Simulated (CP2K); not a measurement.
# C2H6FO2Si (SMILES CO[Si](F)OC): GFN2-xTB

Aim: the vertical ionisation energy of C2H6FO2Si at GFN2-xTB, from 2 runs. 

The results are computed with CP2K 2026.2.

1 further run of the same task is left out (it didn't finish).

## Step 1: The system as given

The species is C2H6FO2Si (12 atoms), meant as a doublet with charge 0. As SMILES, `CO[Si](F)OC`. Geometry: a rough force-field guess. This is one conformer, not always the lowest.

Bond lengths: C1–O2 1.462 Å, O2–Si3 1.647 Å, Si3–F4 1.650 Å, Si3–O5 1.689 Å, O5–C6 1.400 Å, C1–H7 1.059 Å, C1–H8 1.090 Å, C1–H9 1.062 Å, C6–H10 1.122 Å, C6–H11 1.068 Å, C6–H12 1.090 Å. Some angles: C1–O2–Si3 118.3°, O2–Si3–F4 108.8°, O2–Si3–O5 109.3°, F4–Si3–O5 103.4°, Si3–O5–C6 119.2°, O2–C1–H7 111.6°, O2–C1–H8 106.6°, O2–C1–H9 105.4°, O5–C6–H10 112.1°, O5–C6–H11 108.8°.

## Step 2: Energy and forces at GFN2-xTB

The input, gas.inp:

```
&GLOBAL
  PROJECT gas
  RUN_TYPE ENERGY_FORCE
  PRINT_LEVEL MEDIUM
&END GLOBAL

&FORCE_EVAL
  METHOD QUICKSTEP
  &DFT
    MULTIPLICITY 2
    SPIN_POLARIZED T
    &QS
      METHOD XTB
      EPS_DEFAULT 1.0E-10
      &XTB
        GFN_TYPE TBLITE
        &TBLITE
          METHOD GFN2
        &END TBLITE
        CHECK_ATOMIC_CHARGES F
      &END XTB
    &END QS
    ! cluster boundary conditions
    &POISSON
      PERIODIC NONE
      POISSON_SOLVER ANALYTIC
    &END POISSON
    &SCF
      SCF_GUESS ATOMIC
      EPS_SCF 1.0E-06
      MAX_SCF 150
      ADDED_MOS 8
      &DIAGONALIZATION
        ALGORITHM STANDARD
      &END DIAGONALIZATION
      &MIXING
        METHOD DIRECT_P_MIXING
        ALPHA 0.4
      &END MIXING
      &SMEAR ON
        METHOD FERMI_DIRAC
        ELECTRONIC_TEMPERATURE [K] 300
      &END SMEAR
    &END SCF
    ! extra output
    &PRINT
      &MOMENTS
        PERIODIC F
        REFERENCE COM
        MAX_MOMENT 1
      &END MOMENTS
      &MO ON
        ENERGIES T
        OCCUPATION_NUMBERS T
        NDIGITS 6
        &EACH
          QS_SCF 0
        &END EACH
        ADD_LAST NUMERIC
      &END MO
      &HIRSHFELD OFF
      &END HIRSHFELD
    &END PRINT
  &END DFT
  ! atoms, cell and kinds
  &SUBSYS
    &CELL
      ABC 12.5 11.7 11.1
      PERIODIC NONE
    &END CELL
    &COORD
      C     -1.446900    -1.331100     0.298100
      O     -1.491900    -0.033400    -0.374000
      Si    -0.736500     1.244000     0.340600
      F     -0.074300     0.741000     1.765700
      O      0.607800     1.686000    -0.581600
      C      1.690300     0.803100    -0.679200
      H     -0.451700    -1.671500     0.421200
      H     -1.967400    -1.207400     1.247500
      H     -2.042600    -1.978300    -0.297100
      H      2.142200     0.577800     0.322800
      H      2.446900     1.252900    -1.284600
      H      1.401100    -0.138200    -1.145500
    &END COORD
    &TOPOLOGY
      &CENTER_COORDINATES
      &END CENTER_COORDINATES
    &END TOPOLOGY
  &END SUBSYS
  &PRINT
    &FORCES ON
    &END FORCES
  &END PRINT
&END FORCE_EVAL
```

The run is started by

```
OMP_NUM_THREADS=1 cp2k.psmp gas.inp > gas.out
```

Standard output:

```text
CP2K| version string:                                       CP2K version 2026.2
[...]
 GLOBAL| Method name                                                        CP2K
[...]
 GLOBAL| Run type                                                   ENERGY_FORCE
[...]
                             - Atoms:                                         12
[...]
                             - Spherical basis functions:                     35
[...]
 Number of electrons:                                                         19
[...]
  *** SCF run converged in    17 steps ***
[...]
  Fermi energy:                                                -0.33047868967832
[...]
 TB_DIPOLE| Moment [Debye]         -0.51024679      -1.13993857       0.10211961
 TB_DIPOLE| Derivative [a.u.]       0.00000000       0.00000000       0.00000000
[...]
 ENERGY| Total FORCE_EVAL ( QS ) energy [hartree]            -21.996054901232618
 FORCES| Atomic forces [hartree/bohr]
 FORCES|   Atom     x               y               z               |f|
 FORCES|      1 -2.40706132E-02  3.35284192E-02 -3.45374870E-03   4.14183256E-02
 FORCES|      2  1.23370062E-02 -8.89541182E-03  2.46416111E-02   2.89575391E-02
 FORCES|      3  2.60733824E-02 -6.93095691E-05 -2.30327866E-02   3.47898740E-02
 FORCES|      4 -7.68472456E-03  1.39020013E-03 -8.37527969E-03   1.14513300E-02
 FORCES|      5 -2.59737035E-02 -3.24561421E-03  1.94617382E-02   3.26178868E-02
 FORCES|      6  5.76405569E-03 -1.14946930E-02  1.77706977E-02   2.19351317E-02
 FORCES|      7  1.53480626E-02 -5.45951026E-03  2.29467236E-03   1.64509817E-02
 FORCES|      8  5.05839579E-03 -3.01662020E-03  3.97512913E-03   7.10556239E-03
 FORCES|      9 -5.21082625E-03 -1.27837910E-02 -1.27113090E-02   1.87658040E-02
 FORCES|     10 -7.80853403E-03  3.25466775E-03 -1.23445147E-02   1.49650630E-02
 FORCES|     11  8.29046298E-03  9.19559417E-03 -8.15243141E-03   1.48240638E-02
 FORCES|     12 -2.12296416E-03 -2.40393122E-03 -7.37784618E-05   3.20800645E-03
 FORCES| Sum     8.10983225E-17  1.43114687E-16  3.30681663E-18
[...]
```

It took 1.4 s on 1 thread of Intel Xeon Platinum 8259CL at 2.50GHz (Skylake/Cascade Lake), shared host; peak memory 0.19 GiB.

## Step 3: The singlet cation at the same level

The input, job.inp:

```
&GLOBAL
   PROJECT_NAME job
   RUN_TYPE ENERGY_FORCE
   PRINT_LEVEL MEDIUM
&END GLOBAL

&FORCE_EVAL
   METHOD Quickstep
   &DFT
      CHARGE 1
      &QS
         METHOD XTB
         EPS_DEFAULT 1.0E-10
         &XTB
            GFN_TYPE TBLITE
            &TBLITE
               METHOD GFN2
            &END TBLITE
            CHECK_ATOMIC_CHARGES F
         &END XTB
      &END QS
      &POISSON
         PERIODIC NONE
         POISSON_SOLVER ANALYTIC
      &END POISSON
      &SCF
         SCF_GUESS ATOMIC
         EPS_SCF 1.0E-06
         MAX_SCF 150
         ADDED_MOS 4
         &DIAGONALIZATION
            ALGORITHM STANDARD
         &END DIAGONALIZATION
         &MIXING
            METHOD DIRECT_P_MIXING
            ALPHA 0.4
         &END MIXING
      &END SCF
      &PRINT
         &MOMENTS
            PERIODIC F
            REFERENCE COM
            MAX_MOMENT 1
         &END MOMENTS
         &MO ON
            ENERGIES T
            OCCUPATION_NUMBERS T
            NDIGITS 6
            &EACH
               QS_SCF 0
            &END EACH
            ADD_LAST NUMERIC
         &END MO
         &HIRSHFELD OFF
         &END HIRSHFELD
      &END PRINT
   &END DFT
   &SUBSYS
      &CELL
         ABC 12.5 11.7 11.1
         PERIODIC NONE
      &END CELL
      &COORD
         C     -1.446900    -1.331100     0.298100
         O     -1.491900    -0.033400    -0.374000
         Si    -0.736500     1.244000     0.340600
         F     -0.074300     0.741000     1.765700
         O      0.607800     1.686000    -0.581600
         C      1.690300     0.803100    -0.679200
         H     -0.451700    -1.671500     0.421200
         H     -1.967400    -1.207400     1.247500
         H     -2.042600    -1.978300    -0.297100
         H      2.142200     0.577800     0.322800
         H      2.446900     1.252900    -1.284600
         H      1.401100    -0.138200    -1.145500
      &END COORD
      &TOPOLOGY
         &CENTER_COORDINATES
         &END CENTER_COORDINATES
      &END TOPOLOGY
   &END SUBSYS
   &PRINT
      &FORCES ON
      &END FORCES
   &END PRINT
&END FORCE_EVAL
```

The run is started by

```
OMP_NUM_THREADS=1 cp2k.psmp job.inp > job.out
```

Standard output:

```text
CP2K| version string:                                       CP2K version 2026.2
[...]
 GLOBAL| Method name                                                        CP2K
[...]
 GLOBAL| Run type                                                   ENERGY_FORCE
[...]
                             - Atoms:                                         12
[...]
                             - Spherical basis functions:                     35
[...]
 Number of electrons:                                                         36
[...]
  *** SCF run converged in    24 steps ***
[...]
  Fermi energy:                                                -0.60422719738653
[...]
 TB_DIPOLE| Moment [Debye]         -0.11240397      -1.92956673      -0.46987624
 TB_DIPOLE| Derivative [a.u.]       0.00000000       0.00000000       0.00000000
[...]
 ENERGY| Total FORCE_EVAL ( QS ) energy [hartree]            -21.536332567684351
 FORCES| Atomic forces [hartree/bohr]
 FORCES|   Atom     x               y               z               |f|
 FORCES|      1 -2.74906616E-02  2.34675222E-02  6.64305408E-03   3.67503910E-02
 FORCES|      2  1.84578355E-02  3.43542338E-02  3.11760157E-02   4.99284391E-02
 FORCES|      3  7.22570124E-02 -5.83388243E-02 -3.62792187E-02   9.97029386E-02
 FORCES|      4 -2.60940215E-02  1.92370366E-02 -2.23319387E-02   3.93659373E-02
 FORCES|      5 -6.35366156E-02  1.89460834E-02  2.83982041E-02   7.21270656E-02
 FORCES|      6  1.43979993E-02 -2.83317700E-02  2.30693621E-02   3.92706894E-02
 FORCES|      7  1.61038594E-02 -4.37544458E-03  2.00764259E-03   1.68080169E-02
 FORCES|      8  3.57106174E-03 -7.89502921E-03  4.53797705E-03   9.78147248E-03
 FORCES|      9 -7.34549753E-03 -1.21036910E-02 -1.38458501E-02   1.98031117E-02
 FORCES|     10 -6.04894984E-03  3.41831886E-03 -1.42064953E-02   1.58145252E-02
 FORCES|     11  6.50058828E-03  1.26546740E-02 -8.66633547E-03   1.66584451E-02
 FORCES|     12 -7.72610470E-04 -1.03310970E-03 -5.02417438E-04   1.38443702E-03
 FORCES| Sum     8.52182908E-17 -2.01011083E-16  1.07227595E-16
[...]
```

Wall time 1.4 s (1 thread of Intel Xeon Platinum 8259CL at 2.50GHz (Skylake/Cascade Lake), shared host); peak memory 0.19 GiB.

## Step 4: What came out

Level: GFN2-xTB.

```
                                                    quantity         value
                             doublet C2H6FO2Si: total energy  -21.99605 Eh
doublet C2H6FO2Si: dipole moment (from atomic charges alone)        1.25 D
       doublet C2H6FO2Si: HOMO energy (highest over α and β)      -9.25 eV
        doublet C2H6FO2Si: LUMO energy (lowest over α and β)      -8.73 eV
                 doublet C2H6FO2Si: largest force on an atom    2.130 eV/Å
                                singlet cation: total energy  -21.53633 Eh
                                 singlet cation: HOMO energy     -17.16 eV
                                 singlet cation: LUMO energy     -15.72 eV
                               singlet cation: HOMO–LUMO gap       1.44 eV
                    singlet cation: largest force on an atom    5.127 eV/Å
          vertical ionisation energy (to the singlet cation)     12.510 eV
```

What this shows: Removing an electron at fixed nuclei costs 12.51 eV (1207 kJ/mol). The largest force (doublet C2H6FO2Si) is 2.13 eV/Å: the shape isn't a stationary point for this species at this level. Only the singlet of the ionised species was computed; a triplet could lie lower. No empirical shift is applied, and without it xTB methods put this difference several eV too high. The dipole (doublet C2H6FO2Si) comes from point charges on the atoms alone, without atomic dipoles, so it is partial.
